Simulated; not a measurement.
**NbSb: a trial structure relaxed**

Where does NbSb go from the start given, CoSn type (P6/mmm, No. 191)?

Method: DFT PBE, scalar-relativistic, plane waves, PAW.

## 1. The system as given

The structure is hexagonal, space group P6/mmm (No. 191). Conventional cell: a = 5.635 Å, b = 5.635 Å, c = 4.547 Å, α = 90.00°, β = 90.00°, γ = 120.00°. Nb (site symmetry mmm) has 6 Sb at 2.80 to 2.82 Å and 4 Nb at 2.82 Å as nearest neighbours. Sb (site symmetry 6/mmm) is surrounded by 6 Nb at 2.82 Å. Sb (site symmetry -6m2) has 6 Nb at 2.80 Å as nearest neighbours.

Structure file:

```xyz
6
Lattice="5.6352 0.0000 0.0000 -2.8176 4.8803 0.0000 0.0000 0.0000 4.5466" Properties=species:S:1:pos:R:3 pbc="T T T"
Nb    2.8176    0.0000    0.0000
Nb    1.4088    2.4401    0.0000
Nb   -1.4088    2.4401    0.0000
Sb    0.0000    0.0000    0.0000
Sb    0.0000    3.2535    2.2733
Sb    2.8176    1.6268    2.2733
```

## 2. Quick check of gap, pressure and forces

input.yaml

```yaml
crystal:
  lattice:
    - [5.6352367896, 0.0, 0.0]
    - [-2.8176183948, 4.8802582162, 0.0]
    - [0.0, 0.0, 4.5466115007]
  atoms:
    - { symbol: Nb, position: [0.5, 0.0, 0.0] }
    - { symbol: Nb, position: [0.5, 0.5, 0.0] }
    - { symbol: Nb, position: [0.0, 0.5, 0.0] }
    - { symbol: Sb, position: [0.0, 0.0, 0.0] }
    - { symbol: Sb, position: [0.3333333333, 0.6666666667, 0.5] }
    - { symbol: Sb, position: [0.6666666667, 0.3333333333, 0.5] }
basis:
  ecutwfc: 420
kpoints:
  mp_grid: { grid: [6, 6, 4] }
hamiltonian:
  xc: pbe
scf:
  occupations: { method: gaussian, width: 0.1 }
  lower_state_search: "off"
output:
  forces: true
  stress: true
  eigenvalues: true
```

On the command line:

```
> dft run input.yaml --threads 1 --pin off --max-ram 2560MiB --backend cpu --events-out ev --progress --plain --runs-dir out
```

Log, shortened:

```text
Warning: RAYON_NUM_THREADS=1 ignored (pool sized by the plan → 1); use --threads N
[...]
Pseudopotentials: kind: paw
Pseudopotential: Nb, paw, valence charge 13, recommended cutoff 420 eV (normal), Nb.paw
Pseudopotential: Sb, paw, valence charge 15, recommended cutoff 420 eV (normal), Sb.paw
Functional definition: PBE
[...]
Crystal: 6 atoms, lattice volume = 125.038 Å³
Basis set: ecut = 420 eV, 2439 PW (Γ), exchange–correlation on 80×80×64 points (8 copies of the dense FFT grid, shifted against one another)
Bands: 51, of which v1, the nominal top of the filled ones, is band 42 counted from 1 (41 counted from 0)
Symmetry: 24 space group operations
Space group: P6/mmm (ITA 191), of the structure as read, at distance tolerance 5.0e-5 Å
k-points: 21 of 144
[...]
SCF iter   1: F=—  HF=-33110.561794 eV  |F-HF|=—  |Δ(HF+E_count)|=         —  Δρ=6.48e-3  dr2=1.30e-1  ethr=1.77e-3  ⟨swp⟩=6.6  Hψ=4073  notcnv=0
[...]
SCF iter   7: F=-33110.534293 eV  HF=-33110.534293 eV  |F-HF|=1.16e-9  |Δ(HF+E_count)|=   1.32e-7  Δρ=2.60e-6  dr2=5.31e-9  ethr=1.19e-10  ⟨swp⟩=10.0  Hψ=4578  notcnv=0
[...]
SCF converged after 7 iterations
Free energy (F): -33110.534293 eV
[...]
E sigma→0 (E₀):  -33110.520875 eV
Entropy (-TS):   -0.026836 eV (-4.473 meV/atom)
Fermi energy:    15.904940 eV
[...]
--- Forces (eV/Å), atoms counted from 1 ---
  atom   1  Nb     0.00000000    -0.00000000     0.00000000
  atom   2  Nb    -0.00000000     0.00000000     0.00000000
  atom   3  Nb     0.00000000     0.00000000     0.00000000
  atom   4  Sb     0.00000000     0.00000000     0.00000000
  atom   5  Sb     0.00000000     0.00000000     0.00000000
  atom   6  Sb    -0.00000000    -0.00000000     0.00000000
[...]
--- Stress (GPa, compression-positive) ---
       16.094164      -0.000000       0.000000
       -0.000000      16.094164       0.000000
        0.000000       0.000000      14.471266
  P = ⅓ Tr σ = 15.5532 GPa (155.532 kbar)
--- Band table (eV; the first three rows and the last of 21) ---
[...]
```

It took 9.5 s on 1 thread of Intel Xeon Platinum 8259CL at 2.50GHz (Skylake/Cascade Lake), shared host; peak memory 0.49 GiB.

Read-out: pressure 15.6 GPa, largest force 0.00 eV/Å, gap on this mesh none (metal). Stress or forces are large, so a loose relaxation on a coarse mesh comes first.

## 3. Coarse relaxation

input.yaml, as its differences from that of step 2:

```diff
@@ -25 +25,6 @@
   eigenvalues: true
+relax:
+  adjacent_minimum: "off"
+  f_tol: 0.04
+  max_steps: 70
+  cell: { stress_tol: 0.4 }
```

On the command line:

```
> dft run input.yaml --threads 1 --pin off --max-ram 2560MiB --backend cpu --events-out ev --progress --plain --runs-dir out
```

Log:

```text
Warning: RAYON_NUM_THREADS=1 ignored (pool sized by the plan → 1); use --threads N
Engine: dft, x86_64-unknown-linux-gnu
[... 4 set-up lines as earlier in the session ...]
  parameter kappa = 0.804
  parameter beta = 0.06672455060314922
  exchange = pbe_x(kappa = kappa, mu = beta*pi^2/3)
  correlation = pbe_c(beta = beta)
Crystal: 6 atoms, lattice volume = 125.038 Å³
Basis set: ecut = 420 eV, 2439 PW (Γ), exchange–correlation on 80×80×64 points (8 copies of the dense FFT grid, shifted against one another)
Bands: 51, of which v1, the nominal top of the filled ones, is band 42 counted from 1 (41 counted from 0)
[... 2 set-up lines as earlier in the session ...]
k-points: 21 of 144
Non-local potential: Nb, projectors of the file, l = 0: 3, l = 1: 2, l = 2: 2, l = 3: 1
Non-local potential: Sb, projectors of the file, l = 0: 2, l = 1: 2, l = 2: 2, l = 3: 2
PAW form: soft (Blöchl's): semilocal exchange-correlation on the pseudo side does not see the compensation charge
PAW one-centre angular grid: Nb, 590 points (default); XC on 64 Gauss nodes
PAW one-centre angular grid: Sb, 590 points (default); XC on 64 Gauss nodes
Initial density: superposition of atomic densities (neutral atoms: chi_scale 0, normalization atom), corrected by the library's trained network
Initial wavefunctions: pseudopotential atomic-orbital guess
Functional: x = pbe(κ = 0.804, μ = 0.2195149727645171), c = pbe(β = 0.06672455060314922)
SCF iter   1: F=—  HF=-33110.561794 eV  |F-HF|=—  |Δ(HF+E_count)|=         —  Δρ=6.48e-3  dr2=1.30e-1  ethr=1.77e-3  ⟨swp⟩=6.6  Hψ=4073  notcnv=0
preconditioner: auto → LDOS  [metal: Δε(μ)=0.065 eV  Ē_g=6.242 eV  σ=0.100 eV  W_gap=0.32  n_scr=26 (ndim 8)  ℏωp=18.2 eV  f_vac=0.023  D(μ)=5.53/eV (n_scr^D=46)  β→1.0]
SCF iter   2: F=—  HF=-33110.536034 eV  |F-HF|=—  |Δ(HF+E_count)|=   2.58e-2  Δρ=3.78e-3  dr2=1.77e-2  ethr=1.55e-4  ⟨swp⟩=2.0  Hψ=1644  notcnv=0  defer=33
SCF iter   3: F=—  HF=-33110.534867 eV  |F-HF|=—  |Δ(HF+E_count)|=   1.17e-3  Δρ=1.19e-3  dr2=3.72e-3  ethr=2.10e-5  ⟨swp⟩=2.0  Hψ=1888  notcnv=0  defer=33
SCF iter   4: F=—  HF=-33110.534387 eV  |F-HF|=—  |Δ(HF+E_count)|=   4.80e-4  Δρ=3.74e-4  dr2=3.95e-4  ethr=4.43e-6  ⟨swp⟩=2.0  Hψ=1315  notcnv=0  defer=33
SCF iter   5: F=—  HF=-33110.534308 eV  |F-HF|=—  |Δ(HF+E_count)|=   7.95e-5  Δρ=9.67e-5  dr2=1.63e-5  ethr=4.70e-7  ⟨swp⟩=2.0  Hψ=1470  notcnv=0  defer=33
SCF iter   6: F=—  HF=-33110.534293 eV  |F-HF|=—  |Δ(HF+E_count)|=   1.48e-5  Δρ=1.58e-5  dr2=2.56e-7  ethr=1.94e-8  ⟨swp⟩=2.0  Hψ=1488  notcnv=0  defer=30
SCF iter   7: F=-33110.534293 eV  HF=-33110.534293 eV  |F-HF|=1.16e-9  |Δ(HF+E_count)|=   1.32e-7  Δρ=2.60e-6  dr2=5.31e-9  ethr=1.19e-10  ⟨swp⟩=10.0  Hψ=4578  notcnv=0
SCF 1 converged in 7 iterations: F = -33110.534293 eV  dr2 = 5.31e-9
relax step   1: F+E_penalty+E_count = -33110.53429308 eV  Δ(F+E_penalty+E_count) = +0.000e0 eV  max|allowed force component| = 2.698e-17 eV/Å  Δτ_max = 0.0000 Å  P = +15.553 GPa  Ω = 125.038 Å³  (7 SCF iters, dr2 threshold 1.00e-7 eV, accepted)
Crystal: 6 atoms, lattice volume = 143.396 Å³
Basis set: ecut = 420 eV, 2811 PW (Γ), exchange–correlation on 80×80×64 points (8 copies of the dense FFT grid, shifted against one another)
Initial density: handed on by an earlier stage of this run
Initial wavefunctions: those handed on with the density
iter 1 solved again at ethr=1.05e-3 eV; its pass at ethr=3.10e-3 eV (dr2=8.83e-1 eV) is discarded
SCF iter   1: F=—  HF=-33111.246756 eV  |F-HF|=—  |Δ(HF+E_count)|=         —  Δρ=1.29e-2  dr2=8.84e-1  ethr=1.05e-3  ⟨swp⟩=1.0  Hψ=5520  notcnv=0
preconditioner: auto → LDOS  [metal: Δε(μ)=0.025 eV  Ē_g=5.698 eV  σ=0.100 eV  W_gap=0.14  n_scr=32 (ndim 8)  ℏωp=17.0 eV  f_vac=0.041  D(μ)=5.18/eV (n_scr^D=44)  β→1.0]
SCF iter   2: F=—  HF=-33111.125114 eV  |F-HF|=—  |Δ(HF+E_count)|=   1.22e-1  Δρ=9.60e-3  dr2=2.47e-1  ethr=1.05e-3  ⟨swp⟩=3.0  Hψ=1673  notcnv=0
SCF iter   3: F=—  HF=-33111.080271 eV  |F-HF|=—  |Δ(HF+E_count)|=   4.48e-2  Δρ=1.43e-3  dr2=4.04e-3  ethr=2.94e-4  ⟨swp⟩=2.0  Hψ=1630  notcnv=0  defer=30
SCF iter   4: F=—  HF=-33111.079485 eV  |F-HF|=—  |Δ(HF+E_count)|=   7.86e-4  Δρ=4.47e-4  dr2=3.23e-4  ethr=4.82e-6  ⟨swp⟩=2.6  Hψ=1814  notcnv=0  defer=30
SCF iter   5: F=—  HF=-33111.079579 eV  |F-HF|=—  |Δ(HF+E_count)|=   9.39e-5  Δρ=1.15e-4  dr2=2.21e-5  ethr=3.85e-7  ⟨swp⟩=2.0  Hψ=1333  notcnv=0  defer=30
SCF iter   6: F=—  HF=-33111.079578 eV  |F-HF|=—  |Δ(HF+E_count)|=   6.79e-7  Δρ=3.53e-5  dr2=1.89e-6  ethr=2.63e-8  ⟨swp⟩=2.0  Hψ=1576  notcnv=0  defer=30
SCF iter   7: F=-33111.079579 eV  HF=-33111.079579 eV  |F-HF|=3.95e-8  |Δ(HF+E_count)|=   1.81e-7  Δρ=8.58e-6  dr2=1.01e-7  ethr=7.14e-10  ⟨swp⟩=9.4  Hψ=4067  notcnv=0
SCF 2 converged in 7 iterations: F = -33111.079579 eV  dr2 = 1.01e-7
relax step   2: F+E_penalty+E_count = -33111.07957852 eV  Δ(F+E_penalty+E_count) = -5.453e-1 eV  max|allowed force component| = 2.776e-17 eV/Å  Δτ_max = 0.0000 Å  P = -3.660 GPa  Ω = 143.396 Å³  energy of the carried Pulay correction = -4.849e-3 eV  (7 SCF iters, dr2 threshold 6.00e-7 eV, accepted)
Crystal: 6 atoms, lattice volume = 139.494 Å³
Basis set: ecut = 420 eV, 2739 PW (Γ), exchange–correlation on 80×80×64 points (8 copies of the dense FFT grid, shifted against one another)
iter 1 solved again at ethr=2.75e-5 eV; its pass at ethr=3.10e-3 eV (dr2=2.31e-2 eV) is discarded
SCF iter   1: F=—  HF=-33111.138999 eV  |F-HF|=—  |Δ(HF+E_count)|=         —  Δρ=2.16e-3  dr2=2.34e-2  ethr=2.75e-5  ⟨swp⟩=1.0  Hψ=4703  notcnv=0
preconditioner: auto → LDOS  [metal: Δε(μ)=0.020 eV  Ē_g=5.725 eV  σ=0.100 eV  W_gap=0.11  n_scr=32 (ndim 8)  ℏωp=17.2 eV  f_vac=0.025  D(μ)=5.44/eV (n_scr^D=44)  β→1.0]
SCF iter   2: F=—  HF=-33111.136639 eV  |F-HF|=—  |Δ(HF+E_count)|=   2.36e-3  Δρ=1.89e-3  dr2=1.27e-2  ethr=2.75e-5  ⟨swp⟩=2.0  Hψ=1420  notcnv=0
SCF iter   3: F=—  HF=-33111.134194 eV  |F-HF|=—  |Δ(HF+E_count)|=   2.45e-3  Δρ=2.74e-4  dr2=1.66e-4  ethr=1.51e-5  ⟨swp⟩=2.0  Hψ=1351  notcnv=0
SCF iter   4: F=—  HF=-33111.134190 eV  |F-HF|=—  |Δ(HF+E_count)|=   3.01e-6  Δρ=8.60e-5  dr2=1.42e-5  ethr=1.98e-7  ⟨swp⟩=2.0  Hψ=1503  notcnv=0
SCF iter   5: F=-33111.134189 eV  HF=-33111.134189 eV  |F-HF|=8.82e-8  |Δ(HF+E_count)|=   1.32e-6  Δρ=2.39e-5  dr2=5.23e-7  ethr=7.14e-10  ⟨swp⟩=5.1  Hψ=4912  notcnv=0
SCF 3 converged in 5 iterations: F = -33111.134189 eV  dr2 = 5.23e-7
relax step   3: F+E_penalty+E_count = -33111.13418926 eV  Δ(F+E_penalty+E_count) = -5.461e-2 eV  max|allowed force component| = 6.476e-17 eV/Å  Δτ_max = 0.0000 Å  P = -0.667 GPa  Ω = 139.494 Å³  energy of the carried Pulay correction = -3.874e-3 eV  (5 SCF iters, dr2 threshold 6.00e-7 eV, accepted)
Crystal: 6 atoms, lattice volume = 138.721 Å³
Basis set: ecut = 420 eV, 2715 PW (Γ), exchange–correlation on 80×80×64 points (8 copies of the dense FFT grid, shifted against one another)
iter 1 solved again at ethr=1.08e-6 eV; its pass at ethr=3.10e-3 eV (dr2=9.06e-4 eV) is discarded
SCF iter   1: F=—  HF=-33111.136237 eV  |F-HF|=—  |Δ(HF+E_count)|=         —  Δρ=4.47e-4  dr2=1.01e-3  ethr=1.08e-6  ⟨swp⟩=2.0  Hψ=4467  notcnv=0
preconditioner: auto → LDOS  [metal: Δε(μ)=0.018 eV  Ē_g=5.763 eV  σ=0.100 eV  W_gap=0.10  n_scr=32 (ndim 8)  ℏωp=17.3 eV  f_vac=0.025  D(μ)=5.44/eV (n_scr^D=44)  β→1.0]
SCF iter   2: F=—  HF=-33111.136125 eV  |F-HF|=—  |Δ(HF+E_count)|=   1.12e-4  Δρ=3.79e-4  dr2=4.79e-4  ethr=1.08e-6  ⟨swp⟩=2.0  Hψ=1400  notcnv=0
SCF iter   3: F=—  HF=-33111.136042 eV  |F-HF|=—  |Δ(HF+E_count)|=   8.36e-5  Δρ=5.86e-5  dr2=8.18e-6  ethr=5.71e-7  ⟨swp⟩=2.0  Hψ=1357  notcnv=0
SCF iter   4: F=—  HF=-33111.136041 eV  |F-HF|=—  |Δ(HF+E_count)|=   5.81e-7  Δρ=1.82e-5  dr2=6.39e-7  ethr=9.74e-9  ⟨swp⟩=2.0  Hψ=1494  notcnv=0
SCF iter   5: F=-33111.136041 eV  HF=-33111.136041 eV  |F-HF|=1.14e-9  |Δ(HF+E_count)|=   5.26e-8  Δρ=5.45e-6  dr2=3.10e-8  ethr=7.14e-10  ⟨swp⟩=5.1  Hψ=3712  notcnv=0
SCF 4 converged in 5 iterations: F = -33111.136041 eV  dr2 = 3.10e-8
relax step   4: F+E_penalty+E_count = -33111.13604088 eV  Δ(F+E_penalty+E_count) = -1.852e-3 eV  max|allowed force component| = 2.776e-17 eV/Å  Δτ_max = 0.0000 Å  P = -0.016 GPa  Ω = 138.721 Å³  energy of the carried Pulay correction = -3.677e-3 eV  (5 SCF iters, dr2 threshold 6.00e-7 eV, accepted)
Initial wavefunctions: pseudopotential atomic-orbital guess (no wavefunctions were taken with the density)
iter 1 solved again at ethr=1.06e-7 eV; its pass at ethr=3.10e-3 eV (dr2=8.90e-5 eV) is discarded
SCF iter   1: F=—  HF=-33111.139146 eV  |F-HF|=—  |Δ(HF+E_count)|=         —  Δρ=1.24e-4  dr2=2.32e-6  ethr=1.06e-7  ⟨swp⟩=3.8  Hψ=7089  notcnv=0
preconditioner: auto → LDOS  [metal: Δε(μ)=0.017 eV  Ē_g=5.766 eV  σ=0.100 eV  W_gap=0.10  n_scr=32 (ndim 8)  ℏωp=17.3 eV  f_vac=0.026  D(μ)=5.44/eV (n_scr^D=44)  β→1.0]
SCF iter   2: F=—  HF=-33111.139188 eV  |F-HF|=—  |Δ(HF+E_count)|=   4.22e-5  Δρ=1.66e-5  dr2=2.08e-7  ethr=2.77e-9  ⟨swp⟩=2.0  Hψ=1961  notcnv=0
SCF iter   3: F=—  HF=-33111.139188 eV  |F-HF|=—  |Δ(HF+E_count)|=   7.85e-8  Δρ=4.31e-6  dr2=2.02e-8  ethr=2.48e-10  ⟨swp⟩=2.0  Hψ=1965  notcnv=0
SCF iter   4: F=-33111.139188 eV  HF=-33111.139188 eV  |F-HF|=1.46e-10  |Δ(HF+E_count)|=   7.52e-9  Δρ=7.50e-7  dr2=6.30e-10  ethr=4.57e-12  ⟨swp⟩=6.9  Hψ=4163  notcnv=0
SCF 5 converged in 4 iterations: F = -33111.139188 eV  dr2 = 6.30e-10
relax step   5: F+E_penalty+E_count = -33111.13918778 eV  Δ(F+E_penalty+E_count) = -3.147e-3 eV  max|allowed force component| = 3.701e-17 eV/Å  Δτ_max = 0.0000 Å  P = -0.026 GPa  Ω = 138.721 Å³  stress off target by 3.03e-2 GPa  SCF on the basis re-selected at this cell (its energy is not comparable with the rows above)  (4 SCF iters)
basis re-selected at this cell: Δ(F+E_penalty+E_count) = -3.147e-3 eV, ΔP = -0.009 GPa vs the last step (what re-selecting the basis moved, of the pressure what is left beyond the Pulay correction that the steps carried, after the strain that the cell walked since its last selection, with what the two solves' SCF thresholds leave and, on support functions, any second-order correction that the steps lacked; it is no measure of the basis error at this ecutwfc). This SCF's stress stands 3.03e-2 GPa from its target on what of the cell is left free (relax.cell.stress_tol is 4.00e-1 GPa) and its largest allowed force component is 3.70e-17 eV/Å (relax.f_tol is 4.00e-2 eV/Å): within both
SCF converged after 4 iterations
Free energy (F): -33111.139188 eV
Harris-Foulkes:  -33111.139188 eV  (|F-HF|=1.46e-10)
Internal energy: -33111.111989 eV  (E = F + TS)
E sigma→0 (E₀):  -33111.125588 eV
Entropy (-TS):   -0.027199 eV (-4.533 meV/atom)
Fermi energy:    13.992517 eV
--- Per-component energies (eV) ---
  E_band       = -728.367082
  E_kinetic    = 1808.044788
  E_local      = -7288.890478  (includes V_loc(G=0)·N_el)
  E_nonlocal   = 1453.262258
  E_hartree    = 3022.792011
  E_xc         = -942.300032
  E_vxc        = -928.650847  (∫ρ·V_xc dr)
  E_paw        = -22953.460735  (= ΣΔE_a)
  E_vpaw       = -1817.717152  (= ΣTr[D̂ρ^β])
  E_aug_tail   = 0.000016  (compensation charges beyond the density's cutoff)
  E_ewald      = -8210.559817
  E_smearing   = -0.027199  (= −TS)
  E_closure    = -0.000000  (closes the sum)
  Σ components = -33111.139188   (vs F -33111.139188, Δ=0.00e0)
--- Forces (eV/Å), atoms counted from 1 ---
  atom   1  Nb     0.00000000     0.00000000     0.00000000
  atom   2  Nb    -0.00000000     0.00000000     0.00000000
  atom   3  Nb     0.00000000     0.00000000     0.00000000
  atom   4  Sb     0.00000000     0.00000000     0.00000000
  atom   5  Sb     0.00000000    -0.00000000     0.00000000
  atom   6  Sb     0.00000000     0.00000000     0.00000000
  max |Σ_I F_I| component: 7.36e-29 eV/Å
--- Stress (GPa, compression-positive) ---
       -0.023304      -0.000000       0.000000
        0.000000      -0.023304       0.000000
        0.000000       0.000000      -0.030265
  P = ⅓ Tr σ = -0.0256 GPa (-0.256 kbar)
--- Band table (eV; the first three rows and the last of 21) ---
  k-point 0: bands = ["-41.2949", "-41.1705", "-41.1705", "-17.8657", "-17.5766", "-17.5766", "-17.5366", "-17.4312", "-17.4312", "-17.0856", "-16.8391", "-16.8391", "-15.4294", "-15.4294", "-15.3993", "-15.3993", "-15.3704", "-15.3704", "-15.3608", "-15.3328", "-15.3328", "-15.3012", "-15.2335", "-15.1809", "-15.1809", "-15.1252", "-15.1252", "2.1650", "4.1897", "5.5788", "8.8406", "9.1423", "9.1423", "10.2017", "10.8070", "11.0107", "11.0107", "11.6796", "11.6796", "12.4646", "12.4646", "14.1730", "15.0896", "15.0896", "15.3297", "15.3297", "15.3424", "15.5669", "15.7310", "15.7310", "18.2014"]
  k-point 1: bands = ["-41.2947", "-41.1705", "-41.1705", "-17.8523", "-17.5796", "-17.5796", "-17.5515", "-17.4182", "-17.4182", "-17.0855", "-16.8449", "-16.8449", "-15.4263", "-15.4263", "-15.4011", "-15.4011", "-15.3566", "-15.3566", "-15.3564", "-15.3564", "-15.3510", "-15.3175", "-15.2329", "-15.1810", "-15.1810", "-15.1251", "-15.1251", "2.5762", "4.1289", "5.0522", "8.7818", "9.7113", "9.7113", "10.1394", "10.9079", "10.9079", "11.5051", "11.6419", "11.6419", "12.0423", "12.0423", "13.0211", "15.2770", "15.2770", "15.3388", "15.3388", "15.4759", "15.6540", "15.8630", "15.8630", "16.5058"]
  k-point 2: bands = ["-41.2944", "-41.1705", "-41.1705", "-17.8386", "-17.5826", "-17.5826", "-17.5664", "-17.4051", "-17.4051", "-17.0854", "-16.8504", "-16.8504", "-15.4195", "-15.4195", "-15.4028", "-15.4028", "-15.3844", "-15.3844", "-15.3427", "-15.3427", "-15.3414", "-15.3339", "-15.2324", "-15.1812", "-15.1812", "-15.1251", "-15.1251", "3.2713", "3.8196", "4.6827", "7.8695", "10.7349", "10.7349", "10.7564", "10.7564", "11.3614", "11.3614", "11.7947", "11.8419", "11.8433", "11.8433", "12.2147", "14.0498", "14.0498", "14.9008", "15.2409", "15.2409", "15.3893", "15.4220", "15.4220", "15.7536"]
  k-point 20: bands = ["-41.2328", "-41.2328", "-41.1705", "-17.4977", "-17.4977", "-17.4961", "-17.4873", "-17.4873", "-17.4053", "-17.2132", "-17.2132", "-16.9648", "-15.4348", "-15.4177", "-15.4177", "-15.3872", "-15.3832", "-15.3659", "-15.3659", "-15.3421", "-15.3306", "-15.3306", "-15.2169", "-15.1799", "-15.1799", "-15.1010", "-15.1010", "3.9379", "3.9379", "4.5128", "8.7670", "8.8300", "8.8300", "10.3169", "10.3169", "10.9844", "10.9844", "12.3090", "12.7696", "13.0397", "13.0397", "13.2879", "13.9970", "14.3997", "14.3997", "14.4813", "14.4813", "15.2992", "16.1745", "16.6883", "16.6883"]
--- Relaxed structure (4 steps of the walk, 4 accepted, 1 SCFs on fresh bases) ---
  F+E_penalty+E_count = -33111.13918778 eV   max|allowed force component| = 3.701e-17 eV/Å   (the final SCF, on the basis selected at the relaxed cell)
  cell:  # Å, volume = 138.7208 Å³
    - [5.844783429332771, -5.42598253524036e-35, 0.0]
    - [-2.9223917146663854, 5.061730929420508, 0.0]
    - [0.0, 0.0, 4.688932385777177]
  atoms:
    - { symbol: Nb, position: [0.5000000000000001, 2.973479374993947e-35, 0.0] }
    - { symbol: Nb, position: [0.5000000000000001, 0.5000000000000001, 0.0] }
    - { symbol: Nb, position: [0.0, 0.5000000000000001, 0.0] }
    - { symbol: Sb, position: [-1.222539656008417e-35, -3.768234230983112e-35, 0.0] }
    - { symbol: Sb, position: [0.33333333333333337, 0.6666666666666669, 0.49999999999999994] }
    - { symbol: Sb, position: [0.6666666666666667, 0.33333333333333337, 0.49999999999999994] }
```

Wall time 53 s (1 thread of Intel Xeon Platinum 8259CL at 2.50GHz (Skylake/Cascade Lake), shared host); peak memory 0.52 GiB.

Relaxation path:

| step | energy from step 1 (eV/cell) | largest force component (eV/Å) | pressure (GPa) | volume (Å³) |
| --- | --- | --- | --- | --- |
| 1 | 0.0000 | 0.0000 | 15.55 | 125.04 |
| 2 | -0.5453 | 0.0000 | -3.66 | 143.40 |
| 3 | -0.5999 | 0.0000 | -0.67 | 139.49 |
| 4 | -0.6017 | 0.0000 | -0.02 | 138.72 |
| 5 | -0.6049 | 0.0000 | -0.03 | 138.72 |

Step 1 is the start. Step 5 repeats the geometry before it on a plane-wave basis chosen anew for that cell, so its energy need not be comparable with the rows above.

|  | before | after | change |
| --- | --- | --- | --- |
| a (Å) | 5.635 | 5.845 | +3.7 % |
| b (Å) | 5.635 | 5.845 | +3.7 % |
| c (Å) | 4.547 | 4.689 | +3.1 % |
| volume (Å³/atom) | 20.84 | 23.12 | +10.9 % |
| shortest distance (Å) | 2.795 | 2.888 | +3.3 % |
| space group (0.01 Å) | P6/mmm | P6/mmm | same |

The run keeps the 24 symmetry operations of the start, so it could not have lowered the symmetry.

[end of part 1 of 2]
